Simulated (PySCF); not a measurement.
# Sm⁴⁵⁺: dipole response in even-tempered 18s12p4d4f

How polarisable is Sm⁴⁵⁺ at the levels listed below?

Method: unrestricted determinants in a Gaussian basis, no spin-orbit coupling in the energies. Code: PySCF 2.14.0.

## (1) The system

```
Element     : samarium (Z = 62)
Basis       : an uncontracted even-tempered set (18 s from 9.2 bohr⁻², ratio 2.5; 12 p from 12 bohr⁻², ratio 2.5; 4 d from 52 bohr⁻², ratio 2.7; 4 f from 77 bohr⁻², ratio 2.7)
Hamiltonian : the spin-free X2C one-electron Hamiltonian (Gaussian nucleus)
State 1     : Sm⁴⁵⁺: [Ne] 3s2 3p5, 2P determinant
Methods     : UHF, PBE0
```

Outer shells as boxes (Hund's rule):

Sm45+ [Ne] 3s2 3p5
```
[Ne] core
3s [↑↓]
3p [↑↓][↑↓][↑ ]
```

The runs were made by one driver on top of PySCF. The scripts below give each run's settings (the driver also hands on starting orbitals that pick excited configurations), and the logs come from the driver's own runs. The driver starts from symmetry-adapted Hartree-Fock orbitals, holds the occupation by maximum overlap and uses a logarithmic radial grid for functionals, so a plain start would take other cycles.

The integrals over 102 functions and the set-up took 0.16 s of CPU time.

## (2) Sm⁴⁵⁺: the ladder of methods

Level: UHF.

input.py reads:

```python
from pyscf import gto, scf, dft, mp, cc
mol = gto.M(atom="Sm 0 0 0", charge=45, spin=1, symmetry="D2h",
            basis=gto.etbs([(0, 18, 9.2, 2.5), (1, 12, 12, 2.5), (2, 4, 52, 2.7), (3, 4, 77, 2.7)]),
            nucmod="G")
mf = scf.UHF(mol).sfx2c1e()
mf.irrep_nelec = {'Ag': (3, 3), 'B1u': (2, 2), 'B2u': (2, 2), 'B3u': (2, 1)}
mf.kernel()
```

Output:

```text
damping factor = 0
level_shift factor = 0
DIIS = <class 'pyscf.scf.diis.CDIIS'>
diis_start_cycle = 1
diis_space = 10
diis_damp = 0
SCF conv_tol = 1e-09
SCF conv_tol_grad = None
number electrons alpha = 9  beta = 8
cycle= 1 E= -8580.65792314178  delta_E= -0.00778  |g|= 0.0662  |ddm|= 0.0275
cycle= 2 E= -8580.65805317459  delta_E= -0.00013  |g|= 0.00951  |ddm|= 0.00371
cycle= 3 E= -8580.65805595795  delta_E= -2.78e-06  |g|= 7.79e-05  |ddm|= 0.00062
cycle= 4 E= -8580.65805595805  delta_E= -1.06e-10  |g|= 2.92e-06  |ddm|= 3.39e-06
converged SCF energy = -8580.65805595805  <S^2> = 0.75043817  2S+1 = 2.0004381
```

It used 9.1 s of CPU time after the integrals (shared host).

The occupied shells:

| shell | electrons | mean orbital energy (eV) | spread (eV) | rms radius (bohr) |
| --- | --- | --- | --- | --- |
| 1s α | 1 | -49938.7 | 0 | 0.0259 |
| 1s β | 1 | -49932.8 | 0 | 0.0259 |
| 2s α | 1 | -10573.9 | 0 | 0.104 |
| 2s β | 1 | -10570.1 | 0 | 0.104 |
| 2p α | 3 | -9753.0 | 8.638 | 0.0926 |
| 2p β | 3 | -9745.8 | 7.012 | 0.0926 |
| 3s α | 1 | -4091.8 | 0 | 0.250 |
| 3s β | 1 | -4069.1 | 0 | 0.250 |
| 3p α | 3 | -3824.7 | 13.346 | 0.246 |
| 3p β | 2 | -3814.1 | 0 | 0.246 |

⟨S²⟩ = 0.750, ⟨L²⟩ = 2.00.

The driver then solved the coupled dipole response at imaginary frequencies: mean α = 0.003460 bohr³ (xx, yy, zz: 0.005320, 0.002530, 0.002530), C₆ = 0.0001911 au for a like pair.

Spin-orbit coupling, absent here, splits the open shell strongly.

Level: PBE0.

input.py differs from the last one in:

```diff
@@ -4,3 +4,3 @@
             nucmod="G")
-mf = scf.UHF(mol).sfx2c1e()
+mf = dft.UKS(mol, xc="PBE0").sfx2c1e()
 mf.irrep_nelec = {'Ag': (3, 3), 'B1u': (2, 2), 'B2u': (2, 2), 'B3u': (2, 1)}
```

Output:

```text
damping factor = 0
level_shift factor = 0
DIIS = <class 'pyscf.scf.diis.CDIIS'>
diis_start_cycle = 1
diis_space = 10
diis_damp = 0
SCF conv_tol = 1e-09
SCF conv_tol_grad = None
number electrons alpha = 9  beta = 8
XC functionals = PBE0
    C. Adamo and V. Barone.,  J. Chem. Phys. 110, 6158 (1999)
    M. Ernzerhof and G. E. Scuseria.,  J. Chem. Phys. 110, 5029 (1999)
cycle= 1 E= -8581.67995084573  delta_E= -0.0114  |g|= 0.027  |ddm|= 0.027
cycle= 2 E= -8581.67996111505  delta_E= -1.03e-05  |g|= 0.00132  |ddm|= 0.00118
cycle= 3 E= -8581.67996115218  delta_E= -3.71e-08  |g|= 3.77e-05  |ddm|= 7e-05
cycle= 4 E= -8581.67996115222  delta_E= -4e-11  |g|= 2.32e-07  |ddm|= 2.03e-06
converged SCF energy = -8581.67996115222  <S^2> = 0.75017526  2S+1 = 2.0001753
```

CPU time 9.9 s on a shared host, the integrals not counted.

The driver then solved the coupled dipole response at imaginary frequencies: mean α = 0.003479 bohr³ (xx, yy, zz: 0.005335, 0.002551, 0.002551), C₆ = 0.0001915 au for a like pair.

Radial density 4πr²ρ of Sm⁴⁵⁺ at UHF, without picture-change correction:

| r (bohr) | density | spin density |
| --- | --- | --- |
| 0.000495 | 1.94 | 0.000 |
| 0.000833 | 4.25 | 0.000 |
| 0.00140 | 9.08 | 0.000 |
| 0.00236 | 18.6 | 0.001 |
| 0.00397 | 35.3 | 0.005 |
| 0.00667 | 59.1 | 0.024 |
| 0.0112 | 80.3 | 0.114 |
| 0.0189 | 80.8 | 0.471 |
| 0.0317 | 71.2 | 1.395 |
| 0.0534 | 94.6 | 2.025 |
| 0.0898 | 81.0 | 0.221 |
| 0.151 | 35.6 | 2.645 |
| 0.254 | 34.0 | 4.697 |
| 0.427 | 2.71 | 0.382 |
| 0.719 | 0.00545 | 0.001 |

## (3) Polarisabilities and C₆

Sm⁴⁵⁺, in atomic units:

| method | mean α | C₆ (like pair) | S(−4) |
| --- | --- | --- | --- |
| UHF | 0.003460 | 0.0001911 | 1.507e-05 |
| PBE0 | 0.003479 | 0.0001915 | 1.593e-05 |

α(iu) at PBE0:

| u (hartree) | α(iu) (bohr³) |
| --- | --- |
| 0 | 0.003479 |
| 2.00 | 0.003417 |
| 4.00 | 0.003254 |
| 8.00 | 0.002795 |
| 12.0 | 0.002342 |
| 16.0 | 0.001960 |
| 20.0 | 0.001655 |
| 30.0 | 0.001150 |
| 40.0 | 0.0008677 |
| 60.0 | 0.0005867 |
| 100 | 0.0003689 |

## (4) Outcome

```
  quantity                                    value
α of Sm⁴⁵⁺  0.003460 (UHF) to 0.003479 (PBE0) bohr³
```

In words: A single London oscillator with the computed α and C₆ of Sm⁴⁵⁺ at UHF would have ω = 4 C₆ / (3 α²) = 21.3 hartree. The basis is finite, and no extrapolation was made.
